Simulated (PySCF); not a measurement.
# Hg4O4: a change of charge and excitations

Aim: at the relaxed geometry of Hg4O4, try a change of charge and excitations. The species was built from a template and needn't be a known compound.

Program: PySCF 2.14.0. Level of theory: TPSS, Hg def2-SVP with ECP60, O def2-SVP; scalar-relativistic core potentials, no spin–orbit coupling. These are calculated values, not measurements.

2 further runs of the same task are left out: 1 for a known fault of the program, 1 that didn't finish.

### Step 1. Starting geometry

8 atoms, charge 0, spin multiplicity 1.

Bond lengths: Hg1–O5 2.308 Å, Hg1–O6 2.308 Å, Hg1–O7 2.308 Å, Hg2–O5 2.308 Å, Hg2–O6 2.308 Å, Hg2–O8 2.308 Å, Hg3–O5 2.308 Å, Hg3–O7 2.308 Å, Hg3–O8 2.308 Å, Hg4–O6 2.308 Å, Hg4–O7 2.308 Å, Hg4–O8 2.308 Å. Angles: O5–Hg1–O6 94.0°, O5–Hg1–O7 94.0°, O6–Hg1–O7 94.0°, O5–Hg2–O6 94.0°, O5–Hg2–O8 94.0°, O6–Hg2–O8 94.0°, O5–Hg3–O7 94.0°, O5–Hg3–O8 94.0°, O7–Hg3–O8 94.0°, O6–Hg4–O7 94.0°, O6–Hg4–O8 94.0°, O7–Hg4–O8 94.0°, Hg1–O5–Hg2 85.8°, Hg1–O5–Hg3 85.8°, Hg2–O5–Hg3 85.8°, Hg1–O6–Hg2 85.8°, Hg1–O6–Hg4 85.8°, Hg2–O6–Hg4 85.8° and more.

As a file:

```xyz
8
charge 0, multiplicity 1
Hg    1.1114    1.1114    1.1114
Hg    1.1114   -1.1114   -1.1114
Hg   -1.1114    1.1114   -1.1114
Hg   -1.1114   -1.1114    1.1114
O     1.1937    1.1937   -1.1937
O     1.1937   -1.1937    1.1937
O    -1.1937    1.1937    1.1937
O    -1.1937   -1.1937   -1.1937
```

An earlier session relaxed this geometry at TPSS, Hg def2-SVP with ECP60, O def2-SVP (singlet, point group Td).

Its energy there is -914.193578 Eh.

### Step 2. One electron removed, multiplicity 2

run.py (the lines that set the calculation) reads:

```python
mol = gto.M(atom='''
Hg     1.11136     1.11136     1.11136
Hg     1.11136    -1.11136    -1.11136
Hg    -1.11136     1.11136    -1.11136
Hg    -1.11136    -1.11136     1.11136
O      1.19371     1.19371    -1.19371
O      1.19371    -1.19371     1.19371
O     -1.19371     1.19371     1.19371
O     -1.19371    -1.19371    -1.19371''',
    basis={'Hg': 'def2-SVP', 'O': 'def2-SVP'},
    ecp={'Hg': 'def2-SVP'},
    charge=1, spin=1)
mf = dft.UKS(mol, xc='TPSS')
mf.grids.atom_grid = (50, 194)
mf = mf.density_fit()  # fitting sets: Hg def2-universal-JKFIT, O def2-universal-JKFIT
mf.conv_tol = 1e-08; mf.max_cycle = 55
mf.kernel(dm0)  # dm0: the density of the relaxed state
```

Command:

```console
> OMP_NUM_THREADS=4 python run.py
```

Standard output:

```text
init E= -914.194947633829
cycle= 1 E= -913.814361660563  delta_E= 0.381  |g|= 0.407  |ddm|= 0.79
  HOMO = -0.38676242182  LUMO = -0.38550646893  gap/eV = 0.03418
cycle= 2 E= -911.532092424178  delta_E= 2.28  |g|= 2.16  |ddm|= 2.28
  HOMO = -0.447075841621  LUMO = -0.428184961287  gap/eV = 0.51405
cycle= 3 E= -913.4447191122  delta_E= -1.91  |g|= 0.978  |ddm|= 2.37
  HOMO = -0.404611309142  LUMO = -0.39676345199  gap/eV = 0.21355
cycle= 4 E= -913.636889822844  delta_E= -0.192  |g|= 0.724  |ddm|= 1.54
  HOMO = -0.389816898498  LUMO = -0.38427741435  gap/eV = 0.15074
cycle= 5 E= -913.592524536411  delta_E= 0.0444  |g|= 0.778  |ddm|= 1.31
  HOMO = -0.390247927564  LUMO = -0.37747413856  gap/eV = 0.34759
cycle= 6 E= -913.359450937568  delta_E= 0.233  |g|= 1.05  |ddm|= 1.33
  HOMO = -0.391637015185  LUMO = -0.389782986125  gap/eV = 0.05045
cycle= 7 E= -913.879087438973  delta_E= -0.52  |g|= 0.21  |ddm|= 1.26
  HOMO = -0.388045666868  LUMO = -0.384851120426  gap/eV = 0.08693
cycle= 8 E= -913.889228147141  delta_E= -0.0101  |g|= 0.16  |ddm|= 0.56
  HOMO = -0.38542312757  LUMO = -0.378925205344  gap/eV = 0.17682
cycle= 9 E= -913.900727707576  delta_E= -0.0115  |g|= 0.077  |ddm|=  0.4
  HOMO = -0.385499995406  LUMO = -0.376741615656  gap/eV = 0.23833
cycle= 10 E= -913.903600301611  delta_E= -0.00287  |g|= 0.045  |ddm|= 0.158
  HOMO = -0.382553291588  LUMO = -0.375138670767  gap/eV = 0.20176
cycle= 11 E= -913.904661580737  delta_E= -0.00106  |g|= 0.0247  |ddm|= 0.0877
...
cycle= 43 E= -913.90523081023  delta_E= -1.5e-07  |g|= 0.000214  |ddm|= 0.000907
  HOMO = -0.379686456285  LUMO = -0.274451775125  gap/eV = 2.86358
cycle= 44 E= -913.905230857245  delta_E= -4.7e-08  |g|= 0.000115  |ddm|= 0.000829
  HOMO = -0.379681701777  LUMO = -0.274449676761  gap/eV = 2.86351
cycle= 45 E= -913.905230870255  delta_E= -1.3e-08  |g|= 0.000212  |ddm|= 0.000845
  HOMO = -0.379677559084  LUMO = -0.274455702364  gap/eV = 2.86323
cycle= 46 E= -913.905230896602  delta_E= -2.63e-08  |g|= 0.000163  |ddm|= 0.000393
  HOMO = -0.379678695261  LUMO = -0.274448115166  gap/eV = 2.86347
cycle= 47 E= -913.905230902878  delta_E= -6.28e-09  |g|= 0.00022  |ddm|= 0.000543
  HOMO = -0.379681220939  LUMO = -0.274447881156  gap/eV = 2.86355
cycle= 48 E= -913.905230893675  delta_E= 9.2e-09  |g|= 0.000318  |ddm|= 0.000623
  HOMO = -0.379680839276  LUMO = -0.274448263172  gap/eV = 2.86352
cycle= 49 E= -913.905230914824  delta_E= -2.11e-08  |g|= 0.000275  |ddm|= 0.000389
  HOMO = -0.379680171025  LUMO = -0.274446741292  gap/eV = 2.86355
cycle= 50 E= -913.905230941042  delta_E= -2.62e-08  |g|= 0.000186  |ddm|= 0.000281
  HOMO = -0.379680721655  LUMO = -0.274448363166  gap/eV = 2.86352
cycle= 51 E= -913.905230958271  delta_E= -1.72e-08  |g|= 8.61e-05  |ddm|= 0.0002
  HOMO = -0.37968194677  LUMO = -0.274447088331  gap/eV = 2.86359
cycle= 52 E= -913.905230964582  delta_E= -6.31e-09  |g|= 5.93e-05  |ddm|= 0.00022
  HOMO = -0.379684794485  LUMO = -0.374444983776  gap/eV = 0.14258
Extra cycle  E= -913.905230583912  delta_E= 3.81e-07  |g|= 0.000919  |ddm|= 0.00134
SCF not converged.
```

Wall time 1.7 min (4 threads of Intel Xeon 6975P-C (Granite Rapids), shared host).

The SCF didn't converge.

### Step 3. One electron added, multiplicity 2

Edit run.py (the lines that set the calculation) of step 2 so:

```diff
@@ -11,3 +11,3 @@
     ecp={'Hg': 'def2-SVP'},
-    charge=1, spin=1)
+    charge=-1, spin=1)
 mf = dft.UKS(mol, xc='TPSS')
```

Command:

```console
> OMP_NUM_THREADS=4 python run.py
```

Standard output:

```text
init E= -914.194899545279
  HOMO = -0.185151613302  LUMO = -0.182839272271  gap/eV = 0.06292
cycle= 1 E= -914.288984023938  delta_E= -0.0941  |g|= 0.139  |ddm|= 1.16
cycle= 2 E= -914.025203956397  delta_E= 0.264  |g|= 0.748  |ddm|= 1.52
  HOMO = -0.0177499715865  LUMO = -0.0123828493688  gap/eV = 0.14605
cycle= 3 E= -914.189157748651  delta_E= -0.164  |g|= 0.481  |ddm|= 1.39
  HOMO = -0.0274297580869  LUMO = -0.0179159120874  gap/eV = 0.25888
cycle= 4 E= -914.293632283692  delta_E= -0.104  |g|= 0.131  |ddm|= 0.729
  HOMO = -0.0300876470178  LUMO = -0.0200021792146  gap/eV = 0.27444
cycle= 5 E= -914.271645094131  delta_E= 0.022  |g|= 0.25  |ddm|= 0.441
  HOMO = -0.0323345453553  LUMO = -0.0222509532626  gap/eV = 0.27439
cycle= 6 E= -914.300485008467  delta_E= -0.0288  |g|= 0.0559  |ddm|= 0.385
  HOMO = -0.0332526748688  LUMO = -0.0227313474612  gap/eV = 0.28630
cycle= 7 E= -914.30117738638  delta_E= -0.000692  |g|= 0.0405  |ddm|= 0.0886
  HOMO = -0.0333938656738  LUMO = -0.0227904688736  gap/eV = 0.28853
cycle= 8 E= -914.301550194301  delta_E= -0.000373  |g|= 0.0294  |ddm|= 0.0866
  HOMO = -0.0338125680059  LUMO = -0.0229203873051  gap/eV = 0.29639
cycle= 9 E= -914.301962200866  delta_E= -0.000412  |g|= 0.00387  |ddm|= 0.0396
  HOMO = -0.0339922548715  LUMO = -0.0229229955003  gap/eV = 0.30121
cycle= 10 E= -914.301966485927  delta_E= -4.29e-06  |g|= 0.00339  |ddm|= 0.0094
  HOMO = -0.034043308739  LUMO = -0.0228927325379  gap/eV = 0.30342
cycle= 11 E= -914.301971776262  delta_E= -5.29e-06  |g|= 0.00167  |ddm|= 0.00705
...
cycle= 8 E= -914.301966102291  delta_E= -2.86e-05  |g|= 0.00295  |ddm|= 0.00734
  HOMO = -0.0340115502355  LUMO = 0.0771136197794  gap/eV = 3.02387
cycle= 9 E= -914.30197216952  delta_E= -6.07e-06  |g|= 0.000605  |ddm|= 0.00531
  HOMO = -0.0340140200443  LUMO = 0.0771377496696  gap/eV = 3.02459
cycle= 10 E= -914.301972784737  delta_E= -6.15e-07  |g|= 0.000794  |ddm|= 0.00279
  HOMO = -0.0340256352619  LUMO = 0.0771358098133  gap/eV = 3.02486
cycle= 11 E= -914.30197325996  delta_E= -4.75e-07  |g|= 0.000417  |ddm|= 0.00166
  HOMO = -0.0340316876446  LUMO = 0.077135228821  gap/eV = 3.02501
cycle= 12 E= -914.301973437008  delta_E= -1.77e-07  |g|= 0.000207  |ddm|= 0.00108
  HOMO = -0.0340425555211  LUMO = 0.0771379445756  gap/eV = 3.02538
cycle= 13 E= -914.301973504252  delta_E= -6.72e-08  |g|= 0.00018  |ddm|= 0.000825
  HOMO = -0.0340413421072  LUMO = 0.0771397665102  gap/eV = 3.02539
cycle= 14 E= -914.301973527912  delta_E= -2.37e-08  |g|= 0.000203  |ddm|= 0.00051
  HOMO = -0.0340455252644  LUMO = 0.0771399897828  gap/eV = 3.02551
cycle= 15 E= -914.301973564061  delta_E= -3.61e-08  |g|= 4.62e-05  |ddm|= 0.000443
  HOMO = -0.034045129505  LUMO = 0.0771413230197  gap/eV = 3.02554
cycle= 16 E= -914.301973574677  delta_E= -1.06e-08  |g|= 3.9e-05  |ddm|= 0.000298
  HOMO = -0.0340442941269  LUMO = 0.0771426140782  gap/eV = 3.02555
cycle= 17 E= -914.301973581941  delta_E= -7.26e-09  |g|= 3.11e-05  |ddm|= 0.000237
  HOMO = -0.0340446819374  LUMO = -0.0228583672426  gap/eV = 0.30440
Extra cycle  E= -914.301973597397  delta_E= -1.55e-08  |g|= 6.58e-05  |ddm|= 0.000991
converged SCF energy = -914.301973597397  <S^2> = 0.75630773  2S+1 = 2.0062978
```

Run time: 75 s. Hardware: 4 threads of Intel Xeon 6975P-C (Granite Rapids), shared host.

It gives: E = -914.301974 Eh (-2.950 eV from the relaxed state), HOMO -0.93 eV, LUMO -0.62 eV (over both spins), ⟨S²⟩ = 0.756, Mulliken charge on Hg1 +0.29 e. 

### Step 4. Singlet excitations, Tamm-Dancoff CAM-B3LYP

Edit run.py (the lines that set the calculation) of step 3 so:

```diff
@@ -11,4 +11,4 @@
     ecp={'Hg': 'def2-SVP'},
-    charge=-1, spin=1)
-mf = dft.UKS(mol, xc='TPSS')
+    charge=0, spin=0)
+mf = dft.RKS(mol, xc='CAMB3LYP')
 mf.grids.atom_grid = (50, 194)
```

Command:

```console
> OMP_NUM_THREADS=4 python run.py
```

Standard output:

```text
init E= -913.944151228716
  HOMO = -0.309445310963184  LUMO = -0.142707876770221  gap/eV = 4.53716
cycle= 1 E= -913.962447767701  delta_E= -0.0183  |g|= 0.171  |ddm|= 0.835
  HOMO = -0.270437015066297  LUMO = -0.129562364758158  gap/eV = 3.83339
cycle= 2 E= -913.94892470836  delta_E= 0.0135  |g|= 0.314  |ddm|= 0.417
  HOMO = -0.296643592821247  LUMO = -0.137122169133033  gap/eV = 4.34080
cycle= 3 E= -913.969020262002  delta_E= -0.0201  |g|= 0.0247  |ddm|= 0.308
  HOMO = -0.295718693731476  LUMO = -0.136731838501827  gap/eV = 4.32625
cycle= 4 E= -913.96921109663  delta_E= -0.000191  |g|= 0.00771  |ddm|= 0.0429
  HOMO = -0.294943217416469  LUMO = -0.136358307865688  gap/eV = 4.31532
cycle= 5 E= -913.969219901692  delta_E= -8.81e-06  |g|= 0.00814  |ddm|= 0.0205
  HOMO = -0.29523785845003  LUMO = -0.13635010305785  gap/eV = 4.32356
cycle= 6 E= -913.9692339031  delta_E= -1.4e-05  |g|= 0.00154  |ddm|= 0.00796
  HOMO = -0.295359648243304  LUMO = -0.136420585256733  gap/eV = 4.32495
cycle= 7 E= -913.969234675693  delta_E= -7.73e-07  |g|= 0.000401  |ddm|= 0.00279
  HOMO = -0.295364314767423  LUMO = -0.136425483321279  gap/eV = 4.32495
cycle= 8 E= -913.969234729594  delta_E= -5.39e-08  |g|= 0.000142  |ddm|= 0.00075
  HOMO = -0.295373917600044  LUMO = -0.136431736566845  gap/eV = 4.32504
cycle= 9 E= -913.96923473949  delta_E= -9.9e-09  |g|= 4.99e-05  |ddm|= 0.000403
  HOMO = -0.295372258644967  LUMO = -0.136433753889467  gap/eV = 4.32494
Extra cycle  E= -913.969234736493  delta_E= 3e-09  |g|= 0.000148  |ddm|= 0.000198
converged SCF energy = -913.969234736493
```

Run time: 85 s. Hardware: 4 threads of Intel Xeon 6975P-C (Granite Rapids), shared host.

Read off: E = -913.969235 Eh, HOMO -8.04 eV, LUMO -3.71 eV, Mulliken charge on Hg1 +0.61 e. 

Singlet excitations:

| state | energy (eV) | oscillator strength |
| --- | --- | --- |
| 1 | 1.46 | 0.0000 |
| 2 | 1.46 | 0.0000 |
| 3 | 1.46 | 0.0000 |
| 4 | 1.63 | 0.0211 |
| 5 | 1.63 | 0.0211 |
| 6 | 1.63 | 0.0211 |
| 7 | 2.42 | 0.0000 |
| 8 | 2.42 | 0.0000 |

### Step 5. The states side by side

| state | energy from the relaxed state (eV) | ⟨S²⟩ | time |
| --- | --- | --- | --- |
| charge 0, singlet, vacuum (relaxed) | 0 | 0.00 |  |
| charge -1, doublet, vacuum | -2.95 | 0.76 | 75 s |

An electron taken off or put on is at rest in vacuum. 

In the excitation run (CAM-B3LYP), the lowest singlet lies at 1.46 eV (gaps between orbitals at other levels can't be set against it), and the brightest of the eight at 1.63 eV (f = 0.021); spin–orbit coupling would mix in triplets. Adding an electron vertically releases 2.95 eV (doublet). The bases are small and lack diffuse functions. Spin–orbit coupling is left out.
